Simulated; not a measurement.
# Cs2Sb3: what a guessed cell relaxes into, part 3 of 4

The task: take a trial cell of Cs2Sb3 to zero force and stress.

DFT PBE, scalar-relativistic, plane waves, PAW. The steps go on from the part before.

### Step 4. Another rough relaxation

The end of the coarse run is made exact in the group found at a tolerance of 0.06 Å and reduced to its primitive cell.

The input, input.yaml:

```yaml
crystal:
  lattice:
    - [5.3155313879, 0.0, 0.0]
    - [0.0, 4.3392947026, 5.9981752572]
    - [0.0, -4.3392947026, 5.9981752572]
  atoms:
    - { symbol: Cs, position: [0.0, 0.9397875458, 0.9397875458] }
    - { symbol: Cs, position: [0.5, 0.385121374, 0.385121374] }
    - { symbol: Sb, position: [0.0, 0.4758964787, 0.791905293] }
    - { symbol: Sb, position: [0.0, 0.791905293, 0.4758964787] }
    - { symbol: Sb, position: [0.5, 0.7122893085, 0.7122893085] }
basis:
  ecutwfc: 420
kpoints:
  mp_grid: { grid: [4, 4, 4] }
hamiltonian:
  xc: pbe
scf:
  occupations: { method: gaussian, width: 0.1 }
  lower_state_search: "off"
output:
  forces: true
  stress: true
  eigenvalues: true
relax:
  adjacent_minimum: "off"
  f_tol: 0.04
  max_steps: 70
  cell: { stress_tol: 0.4 }
```

Launch:

```console
> dft run input.yaml --threads 1 --pin off --max-ram 2560MiB --backend cpu --events-out ev --progress --plain --runs-dir out
```

The program printed:

```text
Warning: RAYON_NUM_THREADS=1 ignored (pool sized by the plan → 1); use --threads N
Engine: dft, aarch64-unknown-linux-gnu
Pseudopotentials: kind: paw
Pseudopotential: Cs, paw, valence charge 9, recommended cutoff 420 eV (normal), Cs.paw
Pseudopotential: Sb, paw, valence charge 15, recommended cutoff 420 eV (normal), Sb.paw
Functional definition: PBE
  parameter kappa = 0.804
  parameter beta = 0.06672455060314922
  exchange = pbe_x(kappa = kappa, mu = beta*pi^2/3)
  correlation = pbe_c(beta = beta)
Crystal: 5 atoms, lattice volume = 276.704 Å³
Basis set: ecut = 420 eV, 5423 PW (Γ), exchange–correlation on 72×100×100 points (8 copies of the dense FFT grid, shifted against one another)
Bands: 38, of which v1, the nominal top of the filled ones, is band 32 counted from 1 (31 counted from 0)
Symmetry: 4 space group operations
Space group: Amm2 (ITA 38), of the structure as read, at distance tolerance 6.5e-5 Å
k-points: 21 of 64 (time reversal used)
Non-local potential: Cs, projectors of the file, l = 0: 3, l = 1: 2, l = 2: 2, l = 3: 2
Non-local potential: Sb, projectors of the file, l = 0: 2, l = 1: 2, l = 2: 2, l = 3: 2
PAW form: soft (Blöchl's): semilocal exchange-correlation on the pseudo side does not see the compensation charge
PAW one-centre angular grid: Cs, 194 points (default); XC on 64 Gauss nodes
PAW one-centre angular grid: Sb, 590 points (default); XC on 64 Gauss nodes
Initial density: superposition of atomic densities (neutral atoms: chi_scale 0, normalization atom), corrected by the library's trained network
Initial wavefunctions: pseudopotential atomic-orbital guess
Functional: x = pbe(κ = 0.804, μ = 0.2195149727645171), c = pbe(β = 0.06672455060314922)
SCF iter   1: F=—  HF=-30796.208326 eV  |F-HF|=—  |Δ(HF+E_count)|=         —  Δρ=2.57e-3  dr2=3.44e-2  ethr=1.77e-3  ⟨swp⟩=9.0  Hψ=3733  notcnv=0
preconditioner: auto → LDOS  [metal: Δε(μ)=0.026 eV  Ē_g=8.552 eV  σ=0.100 eV  W_gap=0.14  n_scr=44 (ndim 8)  ℏωp=12.0 eV  f_vac=0.199  D(μ)=3.35/eV (n_scr^D=10)  β→1.0]
SCF iter   2: F=—  HF=-30796.207902 eV  |F-HF|=—  |Δ(HF+E_count)|=   4.23e-4  Δρ=1.55e-3  dr2=1.72e-2  ethr=5.45e-5  ⟨swp⟩=2.8  Hψ=1529  notcnv=0  defer=36
SCF iter   3: F=—  HF=-30796.203444 eV  |F-HF|=—  |Δ(HF+E_count)|=   4.46e-3  Δρ=4.04e-4  dr2=1.11e-3  ethr=2.73e-5  ⟨swp⟩=2.0  Hψ=1332  notcnv=0  defer=36
SCF iter   4: F=—  HF=-30796.203401 eV  |F-HF|=—  |Δ(HF+E_count)|=   4.22e-5  Δρ=1.43e-4  dr2=8.12e-5  ethr=1.76e-6  ⟨swp⟩=2.0  Hψ=1195  notcnv=0  defer=36
SCF iter   5: F=—  HF=-30796.203490 eV  |F-HF|=—  |Δ(HF+E_count)|=   8.85e-5  Δρ=6.26e-5  dr2=1.67e-5  ethr=1.29e-7  ⟨swp⟩=2.0  Hψ=1401  notcnv=0  defer=36
SCF iter   6: F=—  HF=-30796.203489 eV  |F-HF|=—  |Δ(HF+E_count)|=   9.88e-7  Δρ=1.39e-5  dr2=6.31e-7  ethr=2.66e-8  ⟨swp⟩=2.0  Hψ=1338  notcnv=0  defer=36
SCF iter   7: F=-30796.203490 eV  HF=-30796.203490 eV  |F-HF|=3.81e-8  |Δ(HF+E_count)|=   7.60e-7  Δρ=4.61e-6  dr2=7.40e-8  ethr=1.59e-10  ⟨swp⟩=12.7  Hψ=4004  notcnv=0
SCF 1 converged in 7 iterations: F = -30796.203490 eV  dr2 = 7.40e-8
relax step   1: F+E_penalty+E_count = -30796.20348967 eV  Δ(F+E_penalty+E_count) = +0.000e0 eV  max|allowed force component| = 1.709e-2 eV/Å  Δτ_max = 0.0000 Å  P = +0.014 GPa  Ω = 276.704 Å³  (7 SCF iters, dr2 threshold 1.00e-7 eV, accepted)
Initial density: handed on by an earlier stage of this run
Initial wavefunctions: pseudopotential atomic-orbital guess (no wavefunctions were taken with the density)
iter 1 solved again at ethr=6.27e-7 eV; its pass at ethr=3.10e-3 eV (dr2=3.95e-4 eV) is discarded
SCF iter   1: F=—  HF=-30796.203410 eV  |F-HF|=—  |Δ(HF+E_count)|=         —  Δρ=4.64e-6  dr2=6.63e-8  ethr=6.27e-7  ⟨swp⟩=3.3  Hψ=5676  notcnv=0
eigensolver tolerance schedule: the retry pair's looser diagonalisation over-reported the residual by 5958.87 of it (diagonalisation noise at an unbounded share of the residual, at the tolerance the schedule requests for it); recorded, not acted on — ethr = c·dr2/N_el stays at c = 1.0e-1
preconditioner: auto → LDOS  [metal: Δε(μ)=0.013 eV  Ē_g=8.546 eV  σ=0.100 eV  W_gap=0.07  n_scr=44 (ndim 8)  ℏωp=12.0 eV  f_vac=0.199  D(μ)=3.99/eV (n_scr^D=22)  β→1.0]
SCF iter   2: F=—  HF=-30796.203490 eV  |F-HF|=—  |Δ(HF+E_count)|=   8.00e-5  Δρ=3.01e-6  dr2=4.38e-8  ethr=1.05e-10  ⟨swp⟩=3.8  Hψ=1835  notcnv=0
SCF iter   3: F=—  HF=-30796.203490 eV  |F-HF|=—  |Δ(HF+E_count)|=   8.64e-9  Δρ=1.26e-6  dr2=7.42e-9  ethr=6.96e-11  ⟨swp⟩=2.0  Hψ=1461  notcnv=0
SCF iter   4: F=-30796.203490 eV  HF=-30796.203490 eV  |F-HF|=6.29e-10  |Δ(HF+E_count)|=   1.42e-9  Δρ=6.96e-7  dr2=1.32e-9  ethr=5.08e-12  ⟨swp⟩=8.7  Hψ=3787  notcnv=0
SCF 2 converged in 4 iterations: F = -30796.203490 eV  dr2 = 1.32e-9
relax step   2: F+E_penalty+E_count = -30796.20348970 eV  Δ(F+E_penalty+E_count) = -2.707e-8 eV  max|allowed force component| = 1.703e-2 eV/Å  Δτ_max = 0.0000 Å  P = +0.014 GPa  Ω = 276.704 Å³  stress off target by 1.04e-1 GPa  SCF on the basis re-selected at this cell (its energy is not comparable with the rows above)  (4 SCF iters)
basis re-selected at this cell: Δ(F+E_penalty+E_count) = -2.707e-8 eV, ΔP = +0.000 GPa vs the last step (what re-selecting the basis moved, of the pressure what is left beyond the Pulay correction that the steps carried, after the strain that the cell walked since its last selection, with what the two solves' SCF thresholds leave and, on support functions, any second-order correction that the steps lacked; it is no measure of the basis error at this ecutwfc). This SCF's stress stands 1.04e-1 GPa from its target on what of the cell is left free (relax.cell.stress_tol is 4.00e-1 GPa) and its largest allowed force component is 1.70e-2 eV/Å (relax.f_tol is 4.00e-2 eV/Å): within both
SCF converged after 4 iterations
Free energy (F): -30796.203490 eV
Harris-Foulkes:  -30796.203490 eV  (|F-HF|=6.29e-10)
Internal energy: -30796.183514 eV  (E = F + TS)
E sigma→0 (E₀):  -30796.193502 eV
Entropy (-TS):   -0.019976 eV (-3.995 meV/atom)
Fermi energy:    4.430480 eV
--- Per-component energies (eV) ---
  E_band       = -843.503779
  E_kinetic    = 904.525993
  E_local      = -8265.449353  (includes V_loc(G=0)·N_el)
  E_nonlocal   = 1146.825245
  E_hartree    = 3718.121162
  E_xc         = -762.815536
  E_vxc        = -540.027620  (∫ρ·V_xc dr)
  E_paw        = -23859.842313  (= ΣΔE_a)
  E_vpaw       = -1525.621227  (= ΣTr[D̂ρ^β])
  E_aug_tail   = -0.000007  (compensation charges beyond the density's cutoff)
  E_ewald      = -3677.548704
  E_smearing   = -0.019976  (= −TS)
  E_closure    = -0.000000  (closes the sum)
  Σ components = -30796.203490   (vs F -30796.203490, Δ=0.00e0)
--- Forces (eV/Å), atoms counted from 1 ---
  atom   1  Cs     0.00000000     0.00000000     0.00089371
  atom   2  Cs     0.00000000     0.00000000     0.00689535
  atom   3  Sb    -0.00000000    -0.00056409    -0.01241616
  atom   4  Sb    -0.00000000     0.00056409    -0.01241616
  atom   5  Sb     0.00000000     0.00000000     0.01702946
  max |Σ_I F_I| component: 1.38e-5 eV/Å
--- Stress (GPa, compression-positive) ---
       -0.048627       0.000000       0.000000
        0.000000      -0.014679       0.000000
        0.000000       0.000000       0.104375
  P = ⅓ Tr σ = 0.0137 GPa (0.137 kbar)
--- Band table (eV; the first three rows and the last of 21) ---
  k-point 0: bands = ["-24.2438", "-24.1770", "-24.0961", "-24.0664", "-24.0525", "-24.0372", "-24.0164", "-24.0083", "-23.9823", "-23.9674", "-23.9428", "-23.9007", "-23.8885", "-23.8476", "-23.8183", "-18.2502", "-17.7244", "-6.3477", "-5.1071", "-5.0381", "-5.0196", "-4.6567", "-4.6271", "-4.5894", "-3.1045", "-2.5458", "1.0560", "1.9464", "2.8547", "3.6303", "4.1742", "4.5522", "5.2324", "6.3203", "6.6422", "6.8163", "6.9074", "7.7645"]
  k-point 1: bands = ["-24.2437", "-24.1770", "-24.0961", "-24.0664", "-24.0525", "-24.0372", "-24.0164", "-24.0083", "-23.9823", "-23.9674", "-23.9428", "-23.9007", "-23.8885", "-23.8476", "-23.8183", "-18.2502", "-17.7244", "-6.3775", "-5.1015", "-5.0368", "-5.0185", "-4.6550", "-4.5908", "-4.5898", "-3.0836", "-2.5569", "1.0438", "2.0190", "2.8012", "3.5314", "4.1918", "4.5185", "5.1237", "5.9311", "6.6817", "6.9007", "7.2930", "7.9704"]
  k-point 2: bands = ["-24.2437", "-24.1770", "-24.0961", "-24.0664", "-24.0525", "-24.0372", "-24.0164", "-24.0083", "-23.9823", "-23.9674", "-23.9429", "-23.9007", "-23.8885", "-23.8476", "-23.8183", "-18.2501", "-17.7244", "-6.4058", "-5.0924", "-5.0355", "-5.0208", "-4.6617", "-4.5903", "-4.5480", "-3.0611", "-2.5686", "1.0318", "2.1320", "2.6929", "3.4209", "4.2167", "4.4871", "5.0338", "5.7646", "6.7283", "7.1212", "7.5695", "7.7307"]
  k-point 20: bands = ["-24.2437", "-24.1863", "-24.0928", "-24.0825", "-24.0370", "-24.0315", "-24.0066", "-24.0005", "-23.9888", "-23.9855", "-23.9405", "-23.9001", "-23.8829", "-23.8502", "-23.8154", "-18.2471", "-17.7208", "-5.7808", "-5.1447", "-5.1108", "-5.0793", "-4.8224", "-4.7039", "-4.3867", "-4.0287", "-2.7889", "1.6171", "2.0592", "2.5861", "2.6992", "4.4332", "5.4769", "6.4285", "6.8958", "6.9559", "7.4147", "7.5217", "7.5492"]
--- Relaxed structure (1 steps of the walk, 1 accepted, 1 SCFs on fresh bases) ---
  F+E_penalty+E_count = -30796.20348970 eV   max|allowed force component| = 1.703e-2 eV/Å   (the final SCF, on the basis selected at the relaxed cell)
  cell:  # Å, volume = 276.7037 Å³
    - [5.3155313879, 0.0, 0.0]
    - [0.0, 4.3392947026, 5.9981752572]
    - [0.0, -4.3392947026, 5.9981752572]
  atoms:
    - { symbol: Cs, position: [0.0, 0.9397875458000001, 0.9397875458000001] }
    - { symbol: Cs, position: [0.5, 0.385121374, 0.385121374] }
    - { symbol: Sb, position: [0.0, 0.47589647870000007, 0.791905293] }
    - { symbol: Sb, position: [0.0, 0.791905293, 0.47589647870000007] }
    - { symbol: Sb, position: [0.5, 0.7122893085, 0.7122893085] }
```

It took 70 s on 1 thread of Arm Neoverse N1, shared host; peak memory 0.51 GiB.

The steps of the relaxation:

```
step  E - E(step 1) (eV/cell)  largest force component (eV/Å)  pressure (GPa)  volume (Å³)
   1                   0.0000                          0.0171            0.01       276.70
   2                   0.0000                          0.0170            0.01       276.70
```

Step 1 is the start. Step 2 repeats the geometry before it on a plane-wave basis chosen anew for that cell, so its energy need not be comparable with the rows above.

Lengths and angles in the start's conventional setting:

|  | before | after | change |
| --- | --- | --- | --- |
| a (Å) | 5.316 | 5.316 | 0.0 % |
| b (Å) | 8.679 | 8.679 | 0.0 % |
| c (Å) | 11.996 | 11.996 | 0.0 % |
| volume (Å³/atom) | 55.34 | 55.34 | 0.0 % |
| shortest distance (Å) | 2.743 | 2.743 | 0.0 % |
| space group (0.01 Å) | Amm2 | Amm2 | same |

Forces and stress were held to the start's 4 operations: a distortion of lower symmetry was not tested.

(Continued in part 4 of 4.)
